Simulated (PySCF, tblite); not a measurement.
**C6H13AsSi: geometry, infrared bands and NMR shifts**

Aim: predict the infrared bands and NMR shifts of C6H13AsSi (`CC1=CC[C@@H](C)[Si@H]1[AsH2]`).

Programs: tblite 0.8.0 and PySCF 2.14.0, with density-fitted response routines of our own. Each step states its level of theory. These are calculated values for one molecule in the gas phase, unless marked as measured. Atoms are numbered from 0 throughout.

## (1) The molecule as given

21 atoms, charge 0, multiplicity 1; geometry from: force field or distance geometry start.

Bonds of the start (Å): C0–C1 1.47, C1–C2 1.33, C2–C3 1.43, C3–C4 1.50, C4–C5 1.50, C4–Si6 1.90, Si6–As7 2.28, Si6–C1 1.88, C0–H8 1.13, C0–H9 1.11, C0–H10 1.11, C2–H11 1.12, C3–H12 1.14, C3–H13 1.14, C4–H14 1.10, C5–H15 1.10, C5–H16 1.12, C5–H17 1.13, Si6–H18 1.45, As7–H19 1.54, As7–H20 1.57.

## (2) Relaxing the molecule with GFN2-xTB

What the job is given:

```
{"job": {"kind": "relax", "xc": "GFN2-xTB", "basis": "xTB"}, "charge": 0, "multiplicity": 1}
C     -2.362400    -0.720600    -0.778900
C     -1.038400    -0.737800    -0.133800
C     -0.085300    -1.659200    -0.290300
C      1.134900    -1.478500     0.436800
C      1.438700    -0.047100     0.787200
C      2.105600     0.722000    -0.312100
Si    -0.347700     0.526700     1.074400
As    -0.783400     2.602800     0.241500
H     -3.126900    -1.005500     0.001900
H     -2.607900     0.290800    -1.152800
H     -2.467100    -1.496800    -1.566900
H     -0.277900    -2.515200    -0.985000
H      1.143500    -2.125600     1.373400
H      1.982800    -1.868600    -0.215400
H      1.950900     0.001800     1.758100
H      1.845100     0.238500    -1.269400
H      1.712700     1.766100    -0.344900
H      3.231000     0.744000    -0.218200
H     -0.811900     0.252400     2.419800
H     -0.313500     3.788300     1.111500
H     -2.331700     2.738500     0.003800
```

Launch:

```sh
$ OMP_NUM_THREADS=1 python probes_run.py task.json out
```

The driver reads the jobs from task.json and runs them one after another.

Log:

```text
step      E/eV     max force
  0    -639.49616    3.887
  1    -639.89867    2.010
  2    -640.08518    1.632
  3    -640.34245    1.732
  4    -640.47571    0.764
  5    -640.52676    0.621
  6    -640.56135    0.427
  7    -640.59199    0.434
  8    -640.61177    0.372
  9    -640.62607    0.288
 10    -640.63684    0.239
 11    -640.64679    0.233
 12    -640.65700    0.335
 13    -640.66795    0.411
 14    -640.68080    0.377
 15    -640.69553    0.382
 16    -640.70878    0.310
 17    -640.71706    0.154
 18    -640.72121    0.127
 19    -640.72375    0.105
 20    -640.72584    0.094
 21    -640.72786    0.108
 22    -640.73017    0.115
 23    -640.73301    0.120
 24    -640.73652    0.120
 25    -640.74071    0.141
 26    -640.74541    0.135
 27    -640.74997    0.148
 28    -640.75365    0.119
 29    -640.75664    0.106
 30    -640.75931    0.115
 31    -640.76136    0.095
 32    -640.76302    0.087
 33    -640.76453    0.105
 34    -640.76597    0.084
 35    -640.76724    0.081
 36    -640.76822    0.052
 37    -640.76873    0.059
 38    -640.76950    0.065
 39    -640.77016    0.062
 40    -640.77072    0.057
 41    -640.77117    0.053
 42    -640.77166    0.065
 43    -640.77218    0.062
 44    -640.77269    0.050
 45    -640.77313    0.046
 46    -640.77354    0.046
 47    -640.77399    0.050
 48    -640.77448    0.066
 49    -640.77493    0.062
 50    -640.77532    0.043
 51    -640.77568    0.039
 52    -640.77607    0.048
 53    -640.77646    0.061
 54    -640.77686    0.048
 55    -640.77721    0.037
 56    -640.77748    0.031
 57    -640.77767    0.034
 58    -640.77782    0.028
 59    -640.77794    0.024
 60    -640.77804    0.022
 61    -640.77813    0.029
 62    -640.77822    0.028
 63    -640.77829    0.021
 64    -640.77835    0.017
 65    -640.77839    0.015
 66    -640.77844    0.017
 67    -640.77850    0.020
 68    -640.77855    0.023
 69    -640.77859    0.017
 70    -640.77862    0.014
 71    -640.77866    0.017
 72    -640.77871    0.019
 73    -640.77877    0.023
 74    -640.77883    0.018
 75    -640.77888    0.018
 76    -640.77896    0.024
 77    -640.77905    0.026
 78    -640.77916    0.030
 79    -640.77925    0.020
 80    -640.77936    0.028
 81    -640.77950    0.037
 82    -640.77966    0.035
 83    -640.77979    0.030
 84    -640.77987    0.017
 85    -640.77992    0.017
 86    -640.77998    0.018
 87    -640.78004    0.022
 88    -640.78011    0.020
 89    -640.78019    0.020
 90    -640.78030    0.021
 91    -640.78044    0.029
 92    -640.78056    0.030
 93    -640.78063    0.018
 94    -640.78066    0.011
 95    -640.78068    0.011
 96    -640.78070    0.009
```

Step by step: (not every step is listed)

```tsv
step	energy from step 0 (eV)	largest force (eV/Å)
0	0.0000	3.8869
1	-0.4025	2.0099
2	-0.5890	1.6319
3	-0.8463	1.7322
4	-0.9796	0.7644
5	-1.0306	0.6207
6	-1.0652	0.4274
7	-1.0958	0.4343
8	-1.1156	0.3722
16	-1.2126	0.3096
24	-1.2404	0.1198
32	-1.2669	0.0875
40	-1.2746	0.0566
48	-1.2783	0.0658
56	-1.2813	0.0312
64	-1.2822	0.0169
72	-1.2826	0.0191
80	-1.2832	0.0285
88	-1.2840	0.0198
91	-1.2843	0.0291
92	-1.2844	0.0296
93	-1.2845	0.0179
94	-1.2845	0.0110
95	-1.2845	0.0115
96	-1.2845	0.0094
```

Distances of close pairs at the start and the end, largest changes first:

```tsv
bond	before (Å)	after (Å)	change (Å)
As7–H20	1.572	1.498	-0.074
C2–C3	1.432	1.496	+0.065
Si6–As7	2.279	2.332	+0.053
As7–H19	1.544	1.498	-0.046
C3–H13	1.139	1.094	-0.045
C3–H12	1.138	1.095	-0.044
C5–H17	1.130	1.090	-0.040
C0–H8	1.129	1.090	-0.039
```

The end geometry stands in the next job.

## (3) Harmonic vibrations with GFN2-xTB

What the job is given:

```
{"job": {"kind": "ir", "xc": "GFN2-xTB", "basis": "xTB"}, "charge": 0, "multiplicity": 1}
C     -2.431980    -0.838342    -0.750901
C     -1.070425    -0.779054    -0.144514
C     -0.113387    -1.684768    -0.313356
C      1.200357    -1.481659     0.373726
C      1.352887    -0.017057     0.805924
C      2.134348     0.775291    -0.235130
Si    -0.444794     0.642877     0.925368
As    -0.735919     2.710427    -0.113320
H     -3.187780    -0.900137     0.032007
H     -2.622695     0.074357    -1.321140
H     -2.542539    -1.696081    -1.412003
H     -0.241651    -2.582166    -0.906571
H      1.234827    -2.134256     1.252125
H      2.023536    -1.784487    -0.279591
H      1.895639     0.031177     1.751316
H      1.634369     0.721675    -1.204095
H      2.204429     1.826662     0.055913
H      3.146824     0.389154    -0.351968
H     -0.958171     0.518069     2.310179
H     -0.325890     3.451424     1.122319
H     -2.160906     2.773838     0.344284
```

Log:

```text
mode    cm-1     km/mol
  1      50.3      0.05
  2      74.8      0.37
  3      95.9      0.28
  4     107.7      0.71
  5     128.7      0.33
  6     224.2      1.05
  7     248.9      2.81
  8     261.0      0.60
  9     272.3      0.58
 10     327.6      3.56
 11     360.2      4.57
 12     401.5     23.08
 13     456.3     15.08
 14     573.6     59.55
 15     600.0     98.63
 16     615.5     54.46
 17     619.9     18.22
 18     648.7     17.13
 19     683.0    211.36
 20     732.6     58.76
 21     805.9     27.87
 22     908.2      2.28
 23     917.8      2.40
 24     987.9      4.82
 25    1001.6     11.27
 26    1015.6    141.33
 27    1024.1     13.12
 28    1052.7     10.01
 29    1088.0      2.56
 30    1125.1      4.25
 31    1164.8     26.04
 32    1200.2      0.47
 33    1212.9      1.51
 34    1274.2      1.55
 35    1311.0      0.19
 36    1319.1      1.07
 37    1397.5      2.99
 38    1406.7      1.22
 39    1473.5      1.69
 40    1477.9      4.96
 41    1484.9      2.09
 42    1491.1      2.88
 43    1507.5      5.78
 44    1689.9     14.64
 45    1934.5    736.27
 46    1938.7    475.62
 47    2084.1    436.29
 48    2922.7     28.23
 49    2951.1     17.03
 50    2956.8     13.14
 51    2957.4     95.44
 52    2963.0     55.52
 53    2980.1     62.54
 54    2999.4     28.49
 55    3001.3     40.42
 56    3017.1     24.30
 57    3029.8    104.97
```

Which atoms move in the most intense modes:

```tsv
cm⁻¹	km/mol	atoms
600	98.6	H18 45 %, H19 22 %
683	211.4	Si6 32 %, H19 19 %, H18 16 %, C0 11 %
1016	141.3	H20 47 %, H19 47 %
1934	736.3	H19 84 %, H20 15 %
1939	475.6	H20 84 %, H19 15 %
2084	436.3	H18 96 %
2957	95.4	H9 45 %, H16 30 %
3030	105.0	H11 90 %
```

## (4) Nuclear shieldings: PBE0/pcSseg-1

Settings changed since step 3:

```diff
@@ -1,2 +1,2 @@
-{"job": {"kind": "ir", "xc": "GFN2-xTB", "basis": "xTB"}, "charge": 0, "multiplicity": 1}
+{"job": {"kind": "nmr", "xc": "PBE0", "basis": "pcSseg-1"}, "charge": 0, "multiplicity": 1}
 C     -2.431980    -0.838342    -0.750901
```

With the program's defaults for keys left out, this is: GIAO PBE0/pcSseg-1 NMR shielding, non-relativistic, gas phase.

Log:

```text
coarse grid: 76960 points
cycle   1  E = -2760.7972848933  dE =  1.458e-02  |g| = 8.012e-01  |ddm| = 4.199e+00
cycle   2  E = -2760.7707949292  dE =  2.649e-02  |g| = 7.205e-01  |ddm| = 1.122e+00
cycle   3  E = -2760.8634187793  dE = -9.262e-02  |g| = 1.485e-01  |ddm| = 8.409e-01
cycle   4  E = -2760.8689457105  dE = -5.527e-03  |g| = 4.251e-02  |ddm| = 2.066e-01
cycle   5  E = -2760.8692928409  dE = -3.471e-04  |g| = 1.282e-02  |ddm| = 4.668e-02
cycle   6  E = -2760.8693329077  dE = -4.007e-05  |g| = 4.253e-03  |ddm| = 1.669e-02
cycle   7  E = -2760.8693372038  dE = -4.296e-06  |g| = 9.131e-04  |ddm| = 4.692e-03
final grid: 162088 points
cycle   8  E = -2760.8694171415  dE =  6.196e-08  |g| = 1.242e-03  |ddm| = 3.823e-03
cycle   9  E = -2760.8694165934  dE =  5.482e-07  |g| = 1.913e-03  |ddm| = 2.995e-03
cycle  10  E = -2760.8694175286  dE = -9.352e-07  |g| = 2.462e-04  |ddm| = 1.865e-03
cycle  11  E = -2760.8694175445  dE = -1.593e-08  |g| = 2.407e-05  |ddm| = 2.620e-04
cycle  12  E = -2760.8694175446  dE = -1.028e-10  |g| = 6.764e-06  |ddm| = 3.102e-05
converged SCF energy = -2760.8694175446

GIAO shielding tensors (ppm)
atom      isotropic    diamagn.    paramagn.     s11        s22        s33       span
  0 C      164.923     245.042     -80.119    150.620    158.283    185.867     35.248
  1 C       42.640     264.595    -221.955    -59.364     32.900    154.383    213.747
  2 C       35.881     254.351    -218.470    -70.350     53.732    124.261    194.611
  3 C      140.260     250.137    -109.877    118.111    140.463    162.208     44.098
  4 C      165.065     252.827     -87.762    146.133    166.208    182.853     36.721
  5 C      164.348     247.284     -82.936    143.346    169.829    179.868     36.522
  6 Si     345.822     882.168    -536.346    271.824    367.406    398.237    126.413
  7 As    2029.713    2879.111    -849.398   1912.532   1983.443   2193.165    280.633
  8 H       29.736      28.043       1.692     25.654     27.686     35.867     10.213
  9 H       29.720      29.511       0.210     24.127     31.115     33.920      9.794
 10 H       29.597      28.910       0.687     25.151     27.973     35.669     10.518
 11 H       25.218      32.960      -7.742     23.215     25.033     27.404      4.190
 12 H       28.799      30.884      -2.086     24.448     26.569     35.378     10.930
 13 H       29.609      31.816      -2.206     25.009     28.373     35.447     10.438
 14 H       30.182      32.466      -2.283     25.946     27.583     37.018     11.072
 15 H       30.549      31.273      -0.724     27.089     30.029     34.529      7.441
 16 H       30.739      30.598       0.141     24.511     31.358     36.348     11.837
 17 H       30.454      29.692       0.762     25.356     27.747     38.257     12.901
 18 H       26.180      30.104      -3.924     22.350     24.418     31.773      9.423
 19 H       30.151      29.641       0.510     22.241     24.682     43.531     21.290
 20 H       30.087      29.673       0.414     22.167     24.978     43.116     20.949
```

Run time: 2.2 min. Hardware: 1 thread of Intel Xeon at 2.50GHz, shared host; peak memory 1.1 GiB.

Shifts follow as δ = σ(reference) − σ, with reference shieldings (ppm) from runs at the same level and on the same kind of geometry: 1H TMS 31.72, 13C TMS 186.9, 29Si TMS 349.2, 75As AsH3 1989. The references are single molecules in the gas phase. Shifts against hydride references such as AlH4− lie on their own scale. Atoms listed in one row are averaged.

```tsv
atoms	environment	σ (ppm)	δ (ppm)
C2	alkene CH	35.9	151.0
C1	fully substituted alkene carbon	42.6	144.3
C3	allylic sp3 CH2	140.3	46.7
C5	methyl carbon	164.3	22.6
C0	allylic methyl carbon	164.9	22.0
C4	sp3 CH bonded to Si	165.1	21.9
H11	hydrogen on an alkene CH	25.22	6.50
H18	hydrogen on a silicon bonded to 2 C, As, in a 5-membered ring	26.18	5.54
H12	hydrogen on an allylic sp3 CH2	28.80	2.92
H13	hydrogen on an allylic sp3 CH2	29.61	2.11
H8, H9, H10	hydrogen on an allylic methyl carbon	29.68	2.03
H19, H20	hydrogen on an arsenic bonded to Si	30.12	1.60
H14	hydrogen on an sp3 CH bonded to Si	30.18	1.53
H15, H16, H17	hydrogen on a methyl carbon	30.58	1.14
Si6	silicon bonded to 2 C, As, H, in a 5-membered ring	345.8	3.3
As7	arsenic bonded to Si, 2 H	2030	-41
```

Charges from the same density, by scheme (e):

```tsv
atoms	Mulliken	IAO	Hirshfeld	ESP fit
C0	-0.15	-0.42	-0.12	-0.75
C1	-0.54	-0.26	-0.09	0.16
C2	-0.10	-0.14	-0.04	-0.19
C3	-0.13	-0.26	-0.07	-0.31
C4	-0.60	-0.36	-0.11	0.27
C5	-0.22	-0.41	-0.12	-0.56
Si6	0.84	0.66	0.28	0.19
As7	-0.37	-0.06	0.05	-0.25
```

Mayer bond orders: C0–C1 1.06, C1–C2 1.87, C2–C3 1.05, C3–C4 1.00, C4–C5 1.03, C4–Si6 0.87, Si6–As7 0.95, Si6–C1 0.84.

Ring of atoms C1, C2, C3, C4, Si6: NICS(0) -2.5, NICS(1) -3.3, NICS(1)zz -1.7 ppm (means of both faces).

## (5) Results

| quantity | value |
| --- | --- |
| strongest single infrared mode (GFN2-xTB) | 1934 cm⁻¹, 736 km/mol |
| zero-point energy (GFN2-xTB) | 103.7 kcal/mol |
| 13C shifts against TMS (PBE0/pcSseg-1) | 151.0, 144.3, 46.7, 22.6, 22.0, 21.9 ppm |
| 1H shifts against TMS (PBE0/pcSseg-1, means over atoms taken as alike) | 6.50, 5.54, 2.92, 2.11, 2.03, 1.60, 1.53, 1.14 ppm |
| 29Si shifts against TMS (PBE0/pcSseg-1) | 3.3 ppm |
| 75As shifts against AsH3 (PBE0/pcSseg-1) | -41 ppm |

**Reading.** Relaxing lowered the energy by 1.285 eV in 96 steps; the close pair that moved most is As7–H20, from 1.572 to 1.498 Å. All 57 modes are real, so the xTB geometry is a minimum. The strongest single mode, at 1934 cm⁻¹, moves mainly H19. Unscaled tight-binding wavenumbers are off by several per cent, some by more. Its intensities can rank the bands wrongly. H11 (hydrogen on an alkene CH) lies farthest downfield among hydrogen, at 6.50 ppm; attached to an sp2 carbon and in the plane of the double bond. At PBE0/pcSseg-1: Shielding is most anisotropic at As7 (span 281 ppm, paramagnetic term -849 ppm). Spin-orbit coupling is left out, which matters for shieldings and couplings at and beside the heavy atoms.
